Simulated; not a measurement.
# BiOBr: the cell at several levels of theory

How does the equilibrium cell of BiOBr, PbFCl type depend on the functional? It is relaxed with PBE-D3(BJ), r2SCAN+rVV10 and PBE-D4. This is a trial cell built on a prototype, not taken from a measured structure, and it needn't be the compound's ground state.

The runs shown are made with an electronic-structure code. PAW datasets, plane waves, zero pressure. The cell comes from a prototype generator: it can be a known phase or a hypothetical one. Spin polarisation is off.

### 1 The cell

Space group P4/nmm (No. 129), tetragonal; a = 3.850 Å, c = 8.100 Å in the conventional setting, 20.01 Å³ an atom. O has 4 Bi at 2.30 Å and 4 Br at 3.32 Å; Bi has 4 O at 2.30 Å and 4 Br at 3.08 Å; Br has 4 Bi at 3.08 Å and 4 O at 3.32 Å.

The structure in full:

```xyz
6
Lattice="3.8500 0.0000 0.0000 0.0000 3.8500 0.0000 0.0000 0.0000 8.1000" Properties=species:S:1:pos:R:3 pbc="T T T"
O     1.9250    1.9250    0.0000
O     0.0000    0.0000    0.0000
Bi    1.9250    0.0000    6.8500
Bi    0.0000    1.9250    1.2500
Br    1.9250    0.0000    2.7000
Br    0.0000    1.9250    5.4000
```

### 2 Relaxation with PBE-D3(BJ)

Contents of input.yaml:

```yaml
crystal:
  lattice:
    - [3.85, 0.0, 0.0]
    - [0.0, 3.85, 0.0]
    - [0.0, 0.0, 8.1]
  atoms:
    - { symbol: O, position: [0.5, 0.5, 0.0] }
    - { symbol: O, position: [0.0, 0.0, 0.0] }
    - { symbol: Bi, position: [0.5, 0.0, 0.8456790123] }
    - { symbol: Bi, position: [0.0, 0.5, 0.1543209877] }
    - { symbol: Br, position: [0.5, 0.0, 0.3333333333] }
    - { symbol: Br, position: [0.0, 0.5, 0.6666666667] }
kpoints:
  mp_grid: { grid: [6, 6, 4] }
hamiltonian:
  xc: pbe
  dispersion: d3bj
scf:
  occupations: { method: fermi_dirac, width: 0.02 }
relax:
  f_tol: 0.005
  cell: {}
output:
  write_density: true
  write_potential: true
  elf: true
  volumetric_format: npy
```

Launch:

```sh
$ dft run input.yaml --threads 4 --pin off --max-ram 7372MiB --backend cpu --events-out ev --progress --plain --runs-dir out
```

The log of the run:

```text
Warning: RAYON_NUM_THREADS=4 ignored (pool sized by the plan → 4); use --threads N
Engine: dft, aarch64-unknown-linux-gnu
Pseudopotentials: kind: paw
Pseudopotential: O, paw, valence charge 6, recommended cutoff 420 eV (normal), O.paw
Pseudopotential: Bi, paw, valence charge 15, recommended cutoff 420 eV (normal), Bi.paw
Pseudopotential: Br, paw, valence charge 7, recommended cutoff 420 eV (normal), Br.paw
Functional definition: PBE
  parameter kappa = 0.804
  parameter beta = 0.06672455060314922
  exchange = pbe_x(kappa = kappa, mu = beta*pi^2/3)
  correlation = pbe_c(beta = beta)
Crystal: 6 atoms, lattice volume = 120.062 Å³
Basis set: ecut = 420 eV, 2363 PW (Γ), exchange–correlation on 54×54×120 points (8 copies of the dense FFT grid, shifted against one another)
Bands: 34, of which v1, the nominal top of the filled ones, is band 28 counted from 1 (27 counted from 0)
Symmetry: 16 space group operations
Space group: P4/nmm (ITA 129), of the structure as read, at distance tolerance 4.9e-5 Å
k-points: 30 of 144
Non-local potential: O, projectors of the file, l = 0: 2, l = 1: 2, l = 2: 1
Non-local potential: Bi, projectors of the file, l = 0: 2, l = 1: 2, l = 2: 2, l = 3: 2
Non-local potential: Br, projectors of the file, l = 0: 2, l = 1: 2, l = 2: 2
PAW form: soft (Blöchl's): semilocal exchange-correlation on the pseudo side does not see the compensation charge
PAW one-centre angular grid: O, 110 points (default); XC on 64 Gauss nodes
PAW one-centre angular grid: Bi, 590 points (default); XC on 64 Gauss nodes
PAW one-centre angular grid: Br, 110 points (default); XC on 64 Gauss nodes
Initial density: superposition of atomic densities (neutral atoms: chi_scale 0, normalization atom), corrected by the library's trained network
Initial wavefunctions: pseudopotential atomic-orbital guess
Functional: x = pbe(κ = 0.804, μ = 0.2195149727645171), c = pbe(β = 0.06672455060314922)
SCF iter   1: F=—  HF=-31497.679061 eV  |F-HF|=—  |Δ(HF+E_count)|=         —  Δρ=1.53e-3  dr2=2.68e-3  ethr=1.77e-3  ⟨swp⟩=7.3  Hψ=4851  notcnv=0
preconditioner: auto → Resta (q_TF=auto, 2.403 Å⁻¹)  ε∞=3.3  [insulator: Δε(μ)=2.266 eV  Ē_g=16.774 eV  σ=0.020 eV  W_gap=1.00  n_scr=30 (ndim 8)  ℏωp=25.4 eV  f_vac=0.007  D(μ)=0.00/eV (n_scr^D=0)  ε∞_Penn≈3.3]
SCF iter   2: F=—  HF=-31497.678912 eV  |F-HF|=—  |Δ(HF+E_count)|=   1.50e-4  Δρ=8.88e-4  dr2=1.21e-3  ethr=4.79e-6  ⟨swp⟩=3.0  Hψ=2550  notcnv=0  defer=23
SCF iter   3: F=—  HF=-31497.679484 eV  |F-HF|=—  |Δ(HF+E_count)|=   5.73e-4  Δρ=3.96e-4  dr2=2.43e-4  ethr=2.16e-6  ⟨swp⟩=2.3  Hψ=1679  notcnv=0  defer=23
SCF iter   4: F=—  HF=-31497.679441 eV  |F-HF|=—  |Δ(HF+E_count)|=   4.33e-5  Δρ=1.37e-4  dr2=2.58e-5  ethr=4.34e-7  ⟨swp⟩=2.1  Hψ=1212  notcnv=0  defer=23
SCF iter   5: F=—  HF=-31497.679409 eV  |F-HF|=—  |Δ(HF+E_count)|=   3.17e-5  Δρ=2.43e-5  dr2=1.03e-6  ethr=4.61e-8  ⟨swp⟩=2.4  Hψ=1578  notcnv=0  defer=23
SCF iter   6: F=-31497.679409 eV  HF=-31497.679409 eV  |F-HF|=7.03e-9  |Δ(HF+E_count)|=   1.22e-7  Δρ=3.20e-6  dr2=2.01e-8  ethr=1.79e-10  ⟨swp⟩=9.1  Hψ=8260  notcnv=0
SCF 1 converged in 6 iterations: F = -31497.679409 eV  dr2 = 2.01e-8
relax step   1: F+E_penalty+E_count = -31497.67940928 eV  Δ(F+E_penalty+E_count) = +0.000e0 eV  max|allowed force component| = 6.361e-1 eV/Å  Δτ_max = 0.0000 Å  P = +6.293 GPa  Ω = 120.062 Å³  (6 SCF iters, dr2 threshold 1.00e-7 eV, accepted)
Crystal: 6 atoms, lattice volume = 130.150 Å³
Basis set: ecut = 420 eV, 2563 PW (Γ), exchange–correlation on 54×54×120 points (8 copies of the dense FFT grid, shifted against one another)
Initial density: handed on by an earlier stage of this run
Initial wavefunctions: those handed on with the density
iter 1 solved again at ethr=2.61e-4 eV; its pass at ethr=3.10e-3 eV (dr2=1.46e-1 eV) is discarded
SCF iter   1: F=—  HF=-31497.785070 eV  |F-HF|=—  |Δ(HF+E_count)|=         —  Δρ=8.79e-3  dr2=1.48e-1  ethr=2.61e-4  ⟨swp⟩=1.4  Hψ=6165  notcnv=0
preconditioner: auto → Resta (q_TF=auto, 2.371 Å⁻¹)  ε∞=3.3  [insulator: Δε(μ)=2.243 eV  Ē_g=16.118 eV  σ=0.020 eV  W_gap=1.00  n_scr=38 (ndim 8)  ℏωp=24.4 eV  f_vac=0.002  D(μ)=0.00/eV (n_scr^D=0)  ε∞_Penn≈3.3]
SCF iter   2: F=—  HF=-31497.758382 eV  |F-HF|=—  |Δ(HF+E_count)|=   2.67e-2  Δρ=3.79e-3  dr2=3.53e-2  ethr=2.61e-4  ⟨swp⟩=2.0  Hψ=1328  notcnv=0
SCF iter   3: F=—  HF=-31497.751748 eV  |F-HF|=—  |Δ(HF+E_count)|=   6.63e-3  Δρ=6.92e-4  dr2=8.12e-4  ethr=6.30e-5  ⟨swp⟩=3.3  Hψ=1689  notcnv=0
SCF iter   4: F=—  HF=-31497.751783 eV  |F-HF|=—  |Δ(HF+E_count)|=   3.47e-5  Δρ=1.56e-4  dr2=3.28e-5  ethr=1.45e-6  ⟨swp⟩=2.8  Hψ=2061  notcnv=0
SCF iter   5: F=—  HF=-31497.751782 eV  |F-HF|=—  |Δ(HF+E_count)|=   9.46e-7  Δρ=4.69e-5  dr2=4.69e-6  ethr=5.86e-8  ⟨swp⟩=2.8  Hψ=1843  notcnv=0
SCF iter   6: F=-31497.751783 eV  HF=-31497.751783 eV  |F-HF|=5.96e-8  |Δ(HF+E_count)|=   1.64e-6  Δρ=8.89e-6  dr2=1.13e-7  ethr=1.07e-9  ⟨swp⟩=9.1  Hψ=8321  notcnv=0
SCF 2 converged in 6 iterations: F = -31497.751783 eV  dr2 = 1.13e-7
relax step   2: F+E_penalty+E_count = -31497.75178326 eV  Δ(F+E_penalty+E_count) = -7.237e-2 eV  max|allowed force component| = 4.979e-1 eV/Å  Δτ_max = 0.1844 Å  P = -3.119 GPa  Ω = 130.150 Å³  energy of the carried Pulay correction = -1.436e-2 eV  (6 SCF iters, dr2 threshold 6.00e-7 eV, accepted)
Crystal: 6 atoms, lattice volume = 126.534 Å³
Basis set: ecut = 420 eV, 2459 PW (Γ), exchange–correlation on 54×54×120 points (8 copies of the dense FFT grid, shifted against one another)
iter 1 solved again at ethr=3.54e-5 eV; its pass at ethr=3.10e-3 eV (dr2=1.98e-2 eV) is discarded
SCF iter   1: F=—  HF=-31497.850384 eV  |F-HF|=—  |Δ(HF+E_count)|=         —  Δρ=3.07e-3  dr2=1.97e-2  ethr=3.54e-5  ⟨swp⟩=2.4  Hψ=5590  notcnv=0
preconditioner: auto → Resta (q_TF=auto, 2.382 Å⁻¹)  ε∞=3.3  [insulator: Δε(μ)=2.198 eV  Ē_g=16.352 eV  σ=0.020 eV  W_gap=1.00  n_scr=30 (ndim 8)  ℏωp=24.7 eV  f_vac=0.004  D(μ)=0.00/eV (n_scr^D=0)  ε∞_Penn≈3.3]
SCF iter   2: F=—  HF=-31497.846622 eV  |F-HF|=—  |Δ(HF+E_count)|=   3.76e-3  Δρ=1.42e-3  dr2=5.33e-3  ethr=3.52e-5  ⟨swp⟩=2.0  Hψ=1254  notcnv=0
SCF iter   3: F=—  HF=-31497.845520 eV  |F-HF|=—  |Δ(HF+E_count)|=   1.10e-3  Δρ=2.69e-4  dr2=9.05e-5  ethr=9.52e-6  ⟨swp⟩=2.4  Hψ=1737  notcnv=0
SCF iter   4: F=—  HF=-31497.845520 eV  |F-HF|=—  |Δ(HF+E_count)|=   7.56e-8  Δρ=5.92e-5  dr2=5.95e-6  ethr=1.62e-7  ⟨swp⟩=2.4  Hψ=1696  notcnv=0
SCF iter   5: F=—  HF=-31497.845522 eV  |F-HF|=—  |Δ(HF+E_count)|=   2.29e-6  Δρ=1.82e-5  dr2=6.61e-7  ethr=1.06e-8  ⟨swp⟩=2.4  Hψ=1667  notcnv=0
SCF iter   6: F=-31497.845522 eV  HF=-31497.845522 eV  |F-HF|=6.00e-10  |Δ(HF+E_count)|=   1.78e-7  Δρ=4.22e-6  dr2=2.70e-8  ethr=1.07e-9  ⟨swp⟩=10.1  Hψ=7555  notcnv=0
SCF 3 converged in 6 iterations: F = -31497.845522 eV  dr2 = 2.70e-8
relax step   3: F+E_penalty+E_count = -31497.84552205 eV  Δ(F+E_penalty+E_count) = -9.374e-2 eV  max|allowed force component| = 4.570e-2 eV/Å  Δτ_max = 0.0835 Å  P = -0.541 GPa  Ω = 126.534 Å³  energy of the carried Pulay correction = -9.349e-3 eV  (6 SCF iters, dr2 threshold 6.00e-7 eV, accepted)
[... 12 lines left out ...]
relax step   4: F+E_penalty+E_count = -31497.84798383 eV  Δ(F+E_penalty+E_count) = -2.462e-3 eV  max|allowed force component| = 1.946e-2 eV/Å  Δτ_max = 0.0021 Å  P = +0.084 GPa  Ω = 125.706 Å³  energy of the carried Pulay correction = -8.179e-3 eV  (6 SCF iters, dr2 threshold 6.00e-7 eV, accepted)
[... 12 lines left out ...]
relax step   5: F+E_penalty+E_count = -31497.84796006 eV  Δ(F+E_penalty+E_count) = +2.378e-5 eV  max|allowed force component| = 1.417e-3 eV/Å  Δτ_max = 0.0012 Å  P = -0.006 GPa  Ω = 125.762 Å³  energy of the carried Pulay correction = -8.259e-3 eV  (6 SCF iters, accepted)
[... 10 lines left out ...]
relax step   6: F+E_penalty+E_count = -31497.85815972 eV  Δ(F+E_penalty+E_count) = -1.020e-2 eV  max|allowed force component| = 2.489e-3 eV/Å  Δτ_max = 0.0000 Å  P = +0.100 GPa  Ω = 125.762 Å³  stress off target by 1.27e-1 GPa  SCF on the basis re-selected at this cell (its energy is not comparable with the rows above)  (6 SCF iters)
[... 13 lines left out ...]
relax step   7: F+E_penalty+E_count = -31497.85794914 eV  Δ(F+E_penalty+E_count) = +2.106e-4 eV  max|allowed force component| = 1.522e-3 eV/Å  Δτ_max = 0.0016 Å  P = +0.006 GPa  Ω = 125.972 Å³  energy of the carried Pulay correction = -2.861e-4 eV  (6 SCF iters, accepted)
iter 1 solved again at ethr=3.82e-7 eV; its pass at ethr=3.10e-3 eV (dr2=2.14e-4 eV) is discarded
SCF iter   1: F=—  HF=-31497.858266 eV  |F-HF|=—  |Δ(HF+E_count)|=         —  Δρ=2.61e-5  dr2=3.34e-8  ethr=3.82e-7  ⟨swp⟩=4.1  Hψ=7970  notcnv=0
eigensolver tolerance schedule: the retry pair's looser diagonalisation over-reported the residual by 6392.94 of it (diagonalisation noise at 3.70 of the residual, at the tolerance the schedule requests for it); recorded, not acted on — ethr = c·dr2/N_el stays at c = 1.0e-1
preconditioner: auto → Resta (q_TF=auto, 2.383 Å⁻¹)  ε∞=3.3  [insulator: Δε(μ)=2.229 eV  Ē_g=16.374 eV  σ=0.020 eV  W_gap=1.00  n_scr=30 (ndim 8)  ℏωp=24.8 eV  f_vac=0.004  D(μ)=0.00/eV (n_scr^D=0)  ε∞_Penn≈3.3]
SCF iter   2: F=—  HF=-31497.858267 eV  |F-HF|=—  |Δ(HF+E_count)|=   7.12e-7  Δρ=1.31e-5  dr2=7.09e-9  ethr=5.97e-11  ⟨swp⟩=4.1  Hψ=2738  notcnv=0
SCF iter   3: F=—  HF=-31497.858270 eV  |F-HF|=—  |Δ(HF+E_count)|=   3.13e-6  Δρ=1.52e-6  dr2=2.26e-10  ethr=1.27e-11  ⟨swp⟩=2.0  Hψ=1560  notcnv=0
iter 4 did not close the SCF: its close was put off for the readings that it lacked (scf_convergence_deferred on its scf_iter line)
SCF iter   4: F=-31497.858270 eV  HF=-31497.858270 eV  |F-HF|=1.46e-10  |Δ(HF+E_count)|=   3.95e-8  Δρ=1.28e-7  dr2=3.37e-12  ethr=1.00e-12  ⟨swp⟩=3.0  Hψ=1994  notcnv=0
iter 5 did not close the SCF: its close was put off for the readings that it lacked (scf_convergence_deferred on its scf_iter line)
SCF iter   5: F=-31497.858270 eV  HF=-31497.858270 eV  |F-HF|=3.64e-12  |Δ(HF+E_count)|=  1.38e-10  Δρ=2.88e-8  dr2=3.89e-13  ethr=1.00e-12  ⟨swp⟩=1.0  Hψ=1020  notcnv=0
iter 6 did not close the SCF: its close was put off for the readings that it lacked (scf_convergence_deferred on its scf_iter line)
SCF iter   6: F=-31497.858270 eV  HF=-31497.858270 eV  |F-HF|=2.55e-11  |Δ(HF+E_count)|=  3.64e-12  Δρ=2.96e-9  dr2=1.46e-14  ethr=1.00e-12  ⟨swp⟩=1.0  Hψ=1020  notcnv=0
iter 7 did not close the SCF: its close was put off for the readings that it lacked (scf_convergence_deferred on its scf_iter line)
SCF iter   7: F=-31497.858270 eV  HF=-31497.858270 eV  |F-HF|=7.28e-12  |Δ(HF+E_count)|=  7.28e-12  Δρ=7.09e-10  dr2=3.69e-16  ethr=1.00e-12  ⟨swp⟩=1.0  Hψ=1020  notcnv=0
SCF iter   8: F=-31497.858270 eV  HF=-31497.858270 eV  |F-HF|=3.64e-12  |Δ(HF+E_count)|=  3.64e-12  Δρ=2.46e-10  dr2=5.43e-17  ethr=1.00e-12  ⟨swp⟩=3.4  Hψ=3430  notcnv=0
SCF 8 converged in 8 iterations: F = -31497.858270 eV  dr2 = 5.43e-17
relax step   8: F+E_penalty+E_count = -31497.85827026 eV  Δ(F+E_penalty+E_count) = -3.211e-4 eV  max|allowed force component| = 1.573e-3 eV/Å  Δτ_max = 0.0000 Å  P = +0.007 GPa  Ω = 125.972 Å³  stress off target by 1.06e-2 GPa  SCF on the basis re-selected at this cell (its energy is not comparable with the rows above)  (8 SCF iters)
basis re-selected at this cell: Δ(F+E_penalty+E_count) = -3.211e-4 eV, ΔP = +0.001 GPa vs the last step (what re-selecting the basis moved, of the pressure what is left beyond the Pulay correction that the steps carried, after the strain that the cell walked since its last selection, with what the two solves' SCF thresholds leave and, on support functions, any second-order correction that the steps lacked; it is no measure of the basis error at this ecutwfc). This SCF's stress stands 1.06e-2 GPa from its target on what of the cell is left free (relax.cell.stress_tol is 5.00e-2 GPa) and its largest allowed force component is 1.57e-3 eV/Å (relax.f_tol is 5.00e-3 eV/Å): within both
SCF converged after 8 iterations
Free energy (F): -31497.858270 eV
Harris-Foulkes:  -31497.858270 eV  (|F-HF|=3.64e-12)
Internal energy: -31497.858270 eV  (E = F + TS)
E sigma→0 (E₀):  -31497.858270 eV
Fermi energy:    8.450573 eV
--- Per-component energies (eV) ---
  E_band       = -234.661683
  E_kinetic    = 1218.715834
  E_local      = -5465.059961  (includes V_loc(G=0)·N_el)
  E_nonlocal   = 1365.474323
  E_hartree    = 2000.140343
  E_xc         = -981.474541
  E_vxc        = -686.542237  (∫ρ·V_xc dr)
  E_paw        = -26135.373486  (= ΣΔE_a)
  E_vpaw       = -667.534303  (= ΣTr[D̂ρ^β])
  E_aug_tail   = 0.003974  (compensation charges beyond the density's cutoff)
  E_ewald      = -3498.475483
  E_disp       = -1.809274  (pairwise vdW)
  E_smearing   = -0.000000  (= −TS)
  E_closure    = -0.000000  (closes the sum)
  Σ components = -31497.858270   (vs F -31497.858270, Δ=0.00e0)
--- Forces (eV/Å), atoms counted from 1 ---
  atom   1  O      0.00000000     0.00000000     0.00000000
  atom   2  O      0.00000000     0.00000000     0.00000000
  atom   3  Bi     0.00000000     0.00000000     0.00157338
  atom   4  Bi     0.00000000     0.00000000    -0.00157338
  atom   5  Br     0.00000000     0.00000000    -0.00066577
  atom   6  Br     0.00000000     0.00000000     0.00066577
  max |Σ_I F_I| component: 0.00e0 eV/Å
--- Stress (GPa, compression-positive) ---
        0.010570       0.000000       0.000000
        0.000000       0.010570       0.000000
        0.000000       0.000000       0.000138
  P = ⅓ Tr σ = 0.0071 GPa (0.071 kbar)
--- Band table (eV; the first three rows and the last of 30) ---
  k-point 0: bands = ["-14.8532", "-14.6794", "-14.6794", "-14.6745", "-14.6701", "-14.6452", "-14.6252", "-14.6161", "-14.6161", "-14.6001", "-11.0988", "-8.7183", "-6.2691", "-6.0732", "-2.1352", "0.0377", "2.7972", "2.7972", "5.5091", "5.6803", "5.6806", "5.6806", "6.2798", "6.3182", "6.3182", "6.5603", "6.5603", "6.6994", "9.7340", "10.6438", "12.2933", "12.2933", "13.9030", "13.9030"]
  k-point 1: bands = ["-14.8532", "-14.6794", "-14.6794", "-14.6746", "-14.6701", "-14.6452", "-14.6252", "-14.6161", "-14.6161", "-14.6001", "-11.0982", "-8.7183", "-6.3647", "-5.9677", "-2.1394", "0.0153", "2.8026", "2.8026", "5.5085", "5.5582", "5.6417", "5.6417", "6.2060", "6.2060", "6.3682", "6.7309", "6.7309", "6.9396", "9.6164", "10.3168", "12.2145", "12.2145", "13.9387", "13.9387"]
  k-point 2: bands = ["-14.8532", "-14.6794", "-14.6794", "-14.6746", "-14.6701", "-14.6452", "-14.6252", "-14.6161", "-14.6161", "-14.6001", "-11.0975", "-8.7183", "-6.4247", "-5.8977", "-2.1436", "-0.0068", "2.8079", "2.8079", "5.4662", "5.5084", "5.6019", "5.6019", "6.1511", "6.1511", "6.4587", "6.8458", "6.8458", "7.1717", "9.5437", "9.9432", "12.1386", "12.1386", "13.9711", "13.9711"]
  k-point 29: bands = ["-14.8427", "-14.8427", "-14.6580", "-14.6580", "-14.6203", "-14.6203", "-14.6147", "-14.6147", "-14.6027", "-14.6027", "-9.4766", "-9.4766", "-5.6349", "-5.6349", "-2.5976", "-2.5976", "2.8517", "2.8517", "4.2522", "4.2522", "5.0283", "5.0283", "5.5252", "5.5252", "6.2553", "6.2553", "6.4669", "6.4669", "11.3496", "11.3496", "12.6451", "12.6451", "13.0532", "13.0532"]
--- Relaxed structure (6 steps of the walk, 6 accepted, 2 SCFs on fresh bases) ---
  F+E_penalty+E_count = -31497.85827026 eV   max|allowed force component| = 1.573e-3 eV/Å   (the final SCF, on the basis selected at the relaxed cell)
  cell:  # Å, volume = 125.9715 Å³
    - [3.9345811951005945, 1.1084797077427749e-33, 0.0]
    - [-1.5969622908158624e-33, 3.9345811951005945, 0.0]
    - [0.0, 0.0, 8.137207747092695]
  atoms:
    - { symbol: O, position: [0.5, 0.5, -2.230868667665932e-21] }
    - { symbol: O, position: [3.515369287695452e-34, -1.2271550376168672e-34, -2.230868667664886e-21] }
    - { symbol: Bi, position: [0.5, -1.0356563215556363e-35, 0.8448817674967093] }
    - { symbol: Bi, position: [5.053221221779009e-34, 0.5, 0.15511823250329054] }
    - { symbol: Br, position: [0.5, 8.304791257757462e-35, 0.34541600321307947] }
    - { symbol: Br, position: [-8.107430336102518e-34, 0.5, 0.6545839967869205] }
```

Wall time 18 s (4 threads of Arm Neoverse V2, shared host); peak memory 0.57 GiB.

The path of the relaxation:

```csv
step,energy change (meV/atom),largest force (eV/Å),pressure (GPa),volume (Å³/atom)
1,0.0,0.6361,6.29,20.010
2,-12.1,0.4979,-3.12,21.692
3,-27.7,0.0457,-0.54,21.089
4,-28.1,0.0195,0.08,20.951
5,-28.1,0.0014,-0.01,20.960
6,-29.8,0.0025,0.10,20.960
7,-29.8,0.0015,0.01,20.995
8,-29.8,0.0016,0.01,20.995
```

Steps 6, 8 solve the same cell on a plane-wave basis chosen anew, so the energy can jump there without a move.

The table lists every geometry solved, with passes on a fresh basis, whose energies don't compare exactly with the rows above.

|  | before | after | change |
| --- | --- | --- | --- |
| a (Å) | 3.850 | 3.935 | +2.20 % |
| c (Å) | 8.100 | 8.137 | +0.46 % |
| volume (Å³/atom) | 20.010 | 20.995 | +4.92 % |
| shortest distance (Å) | 2.295 | 2.337 | +1.84 % |
| space group | P4/nmm | P4/nmm | same |

Density in a lattice plane of the grid's cell (edges 3.93 and 8.14 Å, at 0.000 of the third edge), which holds O and Bi and Br.

Ten even steps from ' ' (0.02 e/Å³) to '@' (8.08 e/Å³):
```
++--..    ......    ..--
        ::++**++::      
        --##@@##--      
        ::**##**::      
          ..::..        
                        
                        
                        
                        
                        
            ..          
        ..........      
        ..      ..      
        ....  ....      
          ......        
                        
                        
                        
++--..              ..--
@@**..              ..**
```
Columns run along the first of these edges and rows up along the second, over one cell in 12 and 20 even steps from the bottom left corner. Atoms in the plane (fractional): O at (0.00, 1.00), Bi at (0.50, 0.84), Br at (0.50, 0.35).

ELF in the same plane.

Values, 12 rows by 6 columns:
```
0.80 0.49 0.36 0.28 0.36 0.49
0.11 0.20 0.37 0.36 0.37 0.20
0.04 0.15 0.49 0.45 0.49 0.15
0.04 0.04 0.19 0.36 0.19 0.04
0.02 0.02 0.02 0.04 0.02 0.02
0.01 0.08 0.60 0.80 0.60 0.08
0.02 0.55 0.88 0.64 0.88 0.55
0.04 0.66 0.73 0.02 0.73 0.66
0.04 0.36 0.84 0.82 0.84 0.36
0.11 0.06 0.24 0.51 0.24 0.06
0.80 0.57 0.06 0.03 0.06 0.57
0.24 0.80 0.17 0.20 0.17 0.80
```
Columns run along the first of these edges and rows up along the second, over one cell in 6 and 12 even steps from the bottom left corner. Atoms in the plane (fractional): O at (0.00, 1.00), Bi at (0.50, 0.84), Br at (0.50, 0.35).

Both are smooth fields of the valence electrons: close to the nuclei they are not physical.

Outside the cores ELF peaks at 0.90 beside Br, off the lines to its neighbours, 0.8 Å from Br; 0.90 in the shell around Br, 0.9 Å from Br; 0.83 in the shell around O, 0.6 Å from O.

(Part 1 of 3 ends here.)
